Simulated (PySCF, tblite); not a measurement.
# C₄H₈Se₂Si: geometry, infrared bands and NMR shifts

Aim: predict the infrared bands and NMR shifts of C₄H₈Se₂Si (`C[Se]C1=C[SiH2]C[Se]1`).

Computed with tblite 0.8.0 and PySCF 2.14.0, with density-fitted response routines of our own, on a single molecule in the gas phase. Atoms are numbered from 0 throughout.

## 1. Starting geometry

15 atoms, charge 0, multiplicity 1; geometry from: force field or distance geometry start.

Bonds of the start (Å): C0–Se1 1.96, Se1–C2 1.91, C2–C3 1.33, C3–Si4 1.83, Si4–C5 1.86, C5–Se6 1.96, Se6–C2 1.94, C0–H7 1.11, C0–H8 1.11, C0–H9 1.11, C3–H10 1.08, Si4–H11 1.47, Si4–H12 1.47, C5–H13 1.10, C5–H14 1.10.

## 2. Optimising the geometry with GFN2-xTB

What the job is given:

```
{"job": {"kind": "relax", "xc": "GFN2-xTB", "basis": "xTB"}, "charge": 0, "multiplicity": 1}
C      2.808500     0.080100     0.715600
Se     2.082300     1.611000    -0.272400
C      0.357000     0.791200    -0.352500
C     -0.560500     1.020700     0.583700
Si    -2.119300     0.080300     0.425900
C     -1.587800    -1.166600    -0.848500
Se    -0.106500    -0.358300    -1.841100
H      3.879400     0.263100     0.939200
H      2.253700    -0.044600     1.672800
H      2.693400    -0.839000     0.110000
H     -0.376600     1.675700     1.427900
H     -3.172700     0.952200    -0.122500
H     -2.511900    -0.569300     1.687200
H     -2.417600    -1.416500    -1.529700
H     -1.225800    -2.072100    -0.329800
```

On the command line:

```bash
> OMP_NUM_THREADS=1 python probes_run.py task.json out
```

This one command runs all jobs of the session in turn.

Output:

```text
step      E/eV     max force
  0    -562.10860    1.725
  1    -562.18204    0.576
  2    -562.20961    0.350
  3    -562.22975    0.339
  4    -562.24884    0.301
  5    -562.25801    0.247
  6    -562.26261    0.201
  7    -562.26573    0.133
  8    -562.26865    0.153
  9    -562.27144    0.152
 10    -562.27389    0.190
 11    -562.27589    0.151
 12    -562.27746    0.113
 13    -562.27870    0.103
 14    -562.28007    0.125
 15    -562.28197    0.159
 16    -562.28400    0.132
 17    -562.28546    0.097
 18    -562.28649    0.084
 19    -562.28766    0.134
 20    -562.28948    0.161
 21    -562.29197    0.173
 22    -562.29462    0.172
 23    -562.29721    0.141
 24    -562.30039    0.255
 25    -562.30500    0.306
 26    -562.31069    0.235
 27    -562.31568    0.181
 28    -562.31969    0.157
 29    -562.32357    0.262
 30    -562.32600    0.327
 31    -562.33096    0.231
 32    -562.33439    0.117
 33    -562.33692    0.124
 34    -562.33812    0.129
 35    -562.34119    0.120
 36    -562.34359    0.153
 37    -562.34620    0.171
 38    -562.34845    0.195
 39    -562.35108    0.115
 40    -562.35352    0.115
 41    -562.35524    0.110
 42    -562.35656    0.115
 43    -562.35877    0.102
 44    -562.36036    0.149
 45    -562.36131    0.105
 46    -562.36242    0.077
 47    -562.36325    0.062
 48    -562.36410    0.065
 49    -562.36483    0.100
 50    -562.36546    0.076
 51    -562.36596    0.051
 52    -562.36643    0.049
 53    -562.36706    0.087
 54    -562.36794    0.127
 55    -562.36922    0.125
 56    -562.37059    0.071
 57    -562.37153    0.071
 58    -562.37237    0.093
 59    -562.37341    0.110
 60    -562.37479    0.108
 61    -562.37694    0.135
 62    -562.37950    0.137
 63    -562.38192    0.108
 64    -562.38344    0.107
 65    -562.38497    0.090
 66    -562.38727    0.090
 67    -562.39081    0.136
 68    -562.39427    0.125
 69    -562.39635    0.121
 70    -562.39783    0.117
 71    -562.39945    0.070
 72    -562.40067    0.060
 73    -562.40196    0.084
 74    -562.40306    0.092
 75    -562.40407    0.086
 76    -562.40539    0.090
 77    -562.40661    0.073
 78    -562.40834    0.110
 79    -562.40993    0.102
 80    -562.41227    0.110
 81    -562.41441    0.126
 82    -562.41638    0.127
 83    -562.41802    0.132
 84    -562.41937    0.129
 85    -562.42134    0.160
 86    -562.42365    0.144
 87    -562.42576    0.116
 88    -562.42749    0.123
 89    -562.42893    0.099
 90    -562.42982    0.095
 91    -562.43059    0.054
 92    -562.43123    0.057
 93    -562.43185    0.083
 94    -562.43278    0.077
 95    -562.43361    0.072
 96    -562.43427    0.061
 97    -562.43486    0.065
 98    -562.43543    0.088
 99    -562.43622    0.095
100    -562.43755    0.103
101    -562.43905    0.097
102    -562.44006    0.085
103    -562.44083    0.068
104    -562.44142    0.072
105    -562.44206    0.070
106    -562.44264    0.048
107    -562.44295    0.027
108    -562.44308    0.026
109    -562.44322    0.029
110    -562.44337    0.028
111    -562.44356    0.032
112    -562.44374    0.026
113    -562.44390    0.022
114    -562.44404    0.022
115    -562.44417    0.028
116    -562.44430    0.024
117    -562.44439    0.019
118    -562.44443    0.016
119    -562.44446    0.013
120    -562.44448    0.014
121    -562.44450    0.011
122    -562.44452    0.009
```

Step by step: (not every step is listed)

```csv
step,energy from step 0 (eV),largest force (eV/Å)
0,0.0000,1.7248
1,-0.0734,0.5761
2,-0.1010,0.3505
3,-0.1211,0.3388
4,-0.1402,0.3013
5,-0.1494,0.2468
6,-0.1540,0.2008
7,-0.1571,0.1334
8,-0.1600,0.1525
18,-0.1779,0.0842
28,-0.2111,0.1571
38,-0.2398,0.1955
48,-0.2555,0.0645
58,-0.2638,0.0927
68,-0.2857,0.1247
78,-0.2997,0.1100
88,-0.3189,0.1234
98,-0.3268,0.0879
108,-0.3345,0.0257
117,-0.3358,0.0192
118,-0.3358,0.0160
119,-0.3359,0.0133
120,-0.3359,0.0137
121,-0.3359,0.0112
122,-0.3359,0.0091
```

Close pairs (by a distance rule), those that changed most:

```csv
bond,before (Å),after (Å),change (Å)
Si4–C5,1.860,1.919,+0.059
C3–Si4,1.827,1.863,+0.036
C0–H8,1.113,1.089,-0.025
C2–Se6,1.937,1.912,-0.025
C0–H7,1.109,1.087,-0.022
C0–H9,1.107,1.089,-0.018
C5–H14,1.105,1.089,-0.016
C5–H13,1.102,1.089,-0.013
```

The final coordinates are the input of the step that follows.

## 3. Vibrational analysis with GFN2-xTB

What the job is given:

```
{"job": {"kind": "ir", "xc": "GFN2-xTB", "basis": "xTB"}, "charge": 0, "multiplicity": 1}
C      3.211431     0.092515     0.329654
Se     1.924689     1.445284     0.902595
C      0.280393     0.595186     0.438992
C     -0.903498     1.149496     0.738810
Si    -2.444236     0.236443     0.224905
C     -1.608850    -1.272241    -0.617587
Se     0.333575    -1.077502    -0.486633
H      4.200460     0.475782     0.567312
H      3.027771    -0.832338     0.873482
H      3.117374    -0.067230    -0.743172
H     -0.918679     2.094497     1.263738
H     -3.255686     0.957532    -0.761636
H     -3.256491    -0.221012     1.357176
H     -1.848146    -1.349338    -1.677088
H     -1.864521    -2.219086    -0.144701
```

Output:

```text
mode    cm-1     km/mol
  1      31.7      3.68
  2      51.9      0.38
  3     121.8      0.44
  4     134.6      0.51
  5     166.2      0.18
  6     198.3      1.68
  7     216.3      0.81
  8     304.2      6.16
  9     381.0      0.05
 10     469.7      1.34
 11     481.6     52.67
 12     519.5      1.36
 13     545.7      2.96
 14     568.5     16.53
 15     660.0    153.49
 16     701.2     34.38
 17     709.8     69.43
 18     720.5     57.67
 19     740.4     50.57
 20     776.8    331.06
 21     826.9    156.67
 22     874.6      6.40
 23     879.6      5.73
 24    1017.0      5.18
 25    1115.2     15.72
 26    1169.5     40.29
 27    1280.6      5.14
 28    1419.9     14.52
 29    1425.4      9.70
 30    1431.7      1.17
 31    1507.6    291.76
 32    2227.9    411.25
 33    2235.8    264.50
 34    2979.4     21.58
 35    2985.3      8.89
 36    2989.3      9.88
 37    2998.9      7.59
 38    3026.2      8.88
 39    3046.6     15.49
```

Which atoms move in the most intense modes:

```csv
cm⁻¹,km/mol,atoms
660,153.5,"H11 34 %, H12 33 %, C5 12 %"
710,69.4,"C5 35 %, C2 33 %, Si4 12 %"
720,57.7,"C2 42 %, C5 24 %, Si4 12 %"
777,331.1,"H11 44 %, H12 44 %"
827,156.7,"C3 43 %, Si4 25 %, H10 21 %"
1508,291.8,"C3 50 %, C2 48 %"
2228,411.2,"H11 59 %, H12 36 %"
2236,264.5,"H12 61 %, H11 37 %"
```

## 4. Nuclear shieldings: PBE0/pcSseg-1

The job, as its differences from that of step 3:

```diff
@@ -1,2 +1,2 @@
-{"job": {"kind": "ir", "xc": "GFN2-xTB", "basis": "xTB"}, "charge": 0, "multiplicity": 1}
+{"job": {"kind": "nmr", "xc": "PBE0", "basis": "pcSseg-1"}, "charge": 0, "multiplicity": 1}
 C      3.211431     0.092515     0.329654
```

With the program's defaults for keys left out, this is: GIAO PBE0/pcSseg-1 NMR shielding, non-relativistic, gas phase.

Output:

```text
coarse grid: 61576 points
cycle   1  E = -5248.3358251607  dE = -1.299e+00  |g| = 1.016e+00  |ddm| = 4.041e+00
cycle   2  E = -5248.2912458900  dE =  4.458e-02  |g| = 8.190e-01  |ddm| = 9.229e-01
cycle   3  E = -5248.3690292947  dE = -7.778e-02  |g| = 3.251e-01  |ddm| = 9.216e-01
cycle   4  E = -5248.3962899810  dE = -2.726e-02  |g| = 7.714e-02  |ddm| = 4.059e-01
cycle   5  E = -5248.3975426224  dE = -1.253e-03  |g| = 2.278e-02  |ddm| = 8.293e-02
cycle   6  E = -5248.3976716813  dE = -1.291e-04  |g| = 5.378e-03  |ddm| = 2.519e-02
cycle   7  E = -5248.3976782179  dE = -6.537e-06  |g| = 2.663e-03  |ddm| = 8.137e-03
final grid: 125888 points
cycle   8  E = -5248.3976930571  dE =  3.653e-06  |g| = 4.520e-03  |ddm| = 7.292e-03
cycle   9  E = -5248.3976808249  dE =  1.223e-05  |g| = 8.039e-03  |ddm| = 1.212e-02
cycle  10  E = -5248.3976986676  dE = -1.784e-05  |g| = 6.631e-04  |ddm| = 7.847e-03
cycle  11  E = -5248.3976987772  dE = -1.097e-07  |g| = 5.543e-05  |ddm| = 5.602e-04
cycle  12  E = -5248.3976987780  dE = -7.767e-10  |g| = 2.589e-05  |ddm| = 9.884e-05
converged SCF energy = -5248.3976987780

GIAO shielding tensors (ppm)
atom      isotropic    diamagn.    paramagn.     s11        s22        s33       span
  0 C      170.648     249.536     -78.888    147.801    176.871    187.274     39.473
  1 Se    1394.933    2996.297   -1601.365    793.474   1348.825   2042.499   1249.025
  2 C        5.646     258.147    -252.501    -87.475     11.060     93.354    180.829
  3 C       74.488     255.021    -180.534    -18.839     94.615    147.687    166.526
  4 Si     361.770     879.232    -517.462    259.414    393.071    432.824    173.410
  5 C      176.779     252.992     -76.213    150.666    176.067    203.603     52.937
  6 Se    1280.865    2999.190   -1718.325    825.315    957.855   2059.426   1234.111
  7 H       30.080      27.545       2.535     24.097     26.455     39.687     15.590
  8 H       28.920      30.199      -1.279     23.473     27.723     35.563     12.090
  9 H       28.977      30.358      -1.382     23.399     28.044     35.486     12.087
 10 H       26.283      30.957      -4.674     22.936     24.642     31.271      8.335
 11 H       26.473      27.795      -1.323     22.622     24.070     32.726     10.105
 12 H       26.460      27.781      -1.321     22.608     24.075     32.696     10.088
 13 H       29.537      30.096      -0.559     22.596     26.856     39.160     16.564
 14 H       29.546      29.923      -0.378     22.642     26.865     39.131     16.489
```

Wall time 48 s (1 thread of Intel Xeon Platinum 8488C, shared host); peak memory 0.98 GiB.

Shifts follow as δ = σ(reference) − σ, with reference shieldings (ppm) from runs at the same level and on the same kind of geometry: 1H TMS 31.72, 13C TMS 186.9, 29Si TMS 349.2, 77Se Me2Se 1758. The references are single molecules in the gas phase. Atoms listed in one row are averaged.

```csv
atoms,environment,σ (ppm),δ (ppm)
C2,fully substituted alkene carbon,5.6,181.3
C3,alkene CH,74.5,112.4
C0,methyl carbon bonded to Se,170.6,16.3
C5,sp3 CH2 bonded to Se and Si,176.8,10.1
H10,hydrogen on an alkene CH,26.28,5.43
"H11, H12","hydrogen on a silicon bonded to 2 C, in a 5-membered ring",26.47,5.25
"H7, H8, H9",hydrogen on a methyl carbon bonded to Se,29.33,2.39
"H13, H14",hydrogen on an sp3 CH2 bonded to Se and Si,29.54,2.18
Se6,"selenium bonded to 2 C, in a 5-membered ring",1281,477
Se1,selenium bonded to 2 C,1395,363
Si4,"silicon bonded to 2 C, 2 H, in a 5-membered ring",361.8,-12.6
```

The run also stored atomic charges by several schemes (e):

```csv
atoms,Mulliken,IAO,Hirshfeld,ESP fit
C0,-0.36,-0.54,-0.14,-0.42
Se1,0.03,0.23,0.07,-0.01
C2,-0.32,-0.24,-0.06,-0.17
C3,-0.32,-0.51,-0.20,-0.28
Si4,0.78,0.78,0.34,0.35
C5,-0.59,-0.66,-0.18,-0.19
Se6,0.01,0.20,0.07,-0.05
```

Mayer bond orders: C0–Se1 1.03, Se1–C2 1.02, C2–C3 1.73, C3–Si4 0.92, Si4–C5 0.83, C5–Se6 1.02, Se6–C2 1.00.

Ring of atoms C2, C3, Si4, C5, Se6: NICS(0) -4.9, NICS(1) -2.9, NICS(1)zz -0.1 ppm (means of both faces).

The fields below are evaluated on a grid from the run's orbitals.

Frontier orbitals at PBE0/pcSseg-1, with the share of their density that lies nearest to each atom:

```csv
orbital,energy (eV),lies on
HOMO,-5.89,"Se1, Se6 about 26 % each; C3 26 %; C2 6 %"
LUMO,-0.29,C2 37 %; C3 23 %; Se1 9 %
```

ELF in a plane through or near 9 of the atoms.

Values, 10 rows by 14 columns:
```
0.00 0.00 0.00 0.00 0.00 0.00 0.00 0.00 0.00 0.00 0.00 0.00 0.00 0.00
0.00 0.00 0.00 0.00 0.01 0.01 0.00 0.02 0.01 0.00 0.00 0.00 0.00 0.00
0.00 0.00 0.00 0.07 0.69 0.70 0.02 0.99 0.94 0.01 0.00 0.00 0.00 0.00
0.00 0.00 0.00 0.07 0.41 0.28 0.14 0.70 0.69 0.27 0.16 0.02 0.00 0.00
0.00 0.01 0.97 0.67 0.65 0.21 0.43 0.85 0.90 0.72 0.40 0.08 0.00 0.00
0.00 0.02 0.99 0.82 0.34 0.06 0.74 0.52 0.42 0.30 0.20 0.03 0.00 0.00
0.00 0.00 0.03 0.16 0.25 0.17 0.32 0.37 0.41 0.41 0.08 0.00 0.00 0.00
0.00 0.00 0.00 0.01 0.00 0.28 0.82 0.45 0.27 0.35 0.03 0.00 0.00 0.00
0.00 0.00 0.00 0.00 0.00 0.01 0.09 0.02 0.01 0.02 0.00 0.00 0.00 0.00
0.00 0.00 0.00 0.00 0.00 0.00 0.00 0.00 0.00 0.00 0.00 0.00 0.00 0.00
```
The map spans 13.7 Å across and 10.1 Å up, centred on the molecule. Atoms in the plane (x, y in Å): C0 (-3.2, -0.2), Se1 (-2.1, 1.4), C2 (-0.3, 0.6), C3 (0.8, 1.4), Si4 (2.4, 0.5), C5 (1.8, -1.3), Se6 (-0.2, -1.3), H7 (-4.2, 0.2), H10 (0.7, 2.5).

log10 of the density (e/Å³) in the same plane.

Ten even steps from ' ' (-4.0) to '@' (2.4):
```
                                                        
                                                        
              ..............::::....                    
            ..::--------::::------::..                  
          ..::--========--==++++==--::::....            
          ::--==++++++++====****++==----::::....        
        ..::--==**####++++++******++======--::..        
      ..::--==++**@@%%**++****@@**++++++====--::..      
    ..::==++++++**********%%********%%##++==--::..      
    ::--++********++++++******++++++%%##++==--::..      
    ..--==****%%**++==++****++++++++**++====::::        
    ..::--==++****++==++**##**++******++==--::..        
      ..::--==========++##@@##****%%**++--::..          
        ..::--------==++**##**++******++--::..          
          ..::::::::--==++++++====++++==--::            
              ......----======----==----::..            
                    ..::::::::::::::::::..              
                        ..............                  
                                                        
                                                        
```
The map spans 13.7 Å across and 10.1 Å up, centred on the molecule. Atoms in the plane (x, y in Å): C0 (-3.2, -0.2), Se1 (-2.1, 1.4), C2 (-0.3, 0.6), C3 (0.8, 1.4), Si4 (2.4, 0.5), C5 (1.8, -1.3), Se6 (-0.2, -1.3), H7 (-4.2, 0.2), H10 (0.7, 2.5).

On the surface of density 0.002 e/bohr³ the electrostatic potential runs from -0.86 V near Se1 to 1.12 V near Si4.

## 5. What came out

```
                                                              quantity                         value
                             strongest single infrared mode (GFN2-xTB)         2228 cm⁻¹, 411 km/mol
                                          zero-point energy (GFN2-xTB)                 62.8 kcal/mol
                                13C shifts against TMS (PBE0/pcSseg-1)  181.3, 112.4, 16.3, 10.1 ppm
1H shifts against TMS (PBE0/pcSseg-1, means over atoms taken as alike)    5.43, 5.25, 2.39, 2.18 ppm
                             77Se shifts against Me2Se (PBE0/pcSseg-1)                  477, 363 ppm
                               29Si shifts against TMS (PBE0/pcSseg-1)                     -12.6 ppm
                                 surface potential, least and greatest            -0.86 V and 1.12 V
```

In words: Over 122 steps the energy fell by 0.336 eV; of the close pairs, Si4–C5 changed most, 1.860 to 1.919 Å. All 39 modes are real, so the xTB geometry is a minimum. The strongest single mode, at 2228 cm⁻¹, moves mainly H11 and H12. Unscaled tight-binding wavenumbers are off by several per cent, some by more. Its intensities can rank the bands wrongly. H10 (hydrogen on an alkene CH) lies farthest downfield among hydrogen, at 5.43 ppm; a vinylic proton, deshielded by the sp2 carbon and the C=C anisotropy. Spin-orbit coupling is left out, which matters for shieldings and couplings at and beside the heavy atoms.
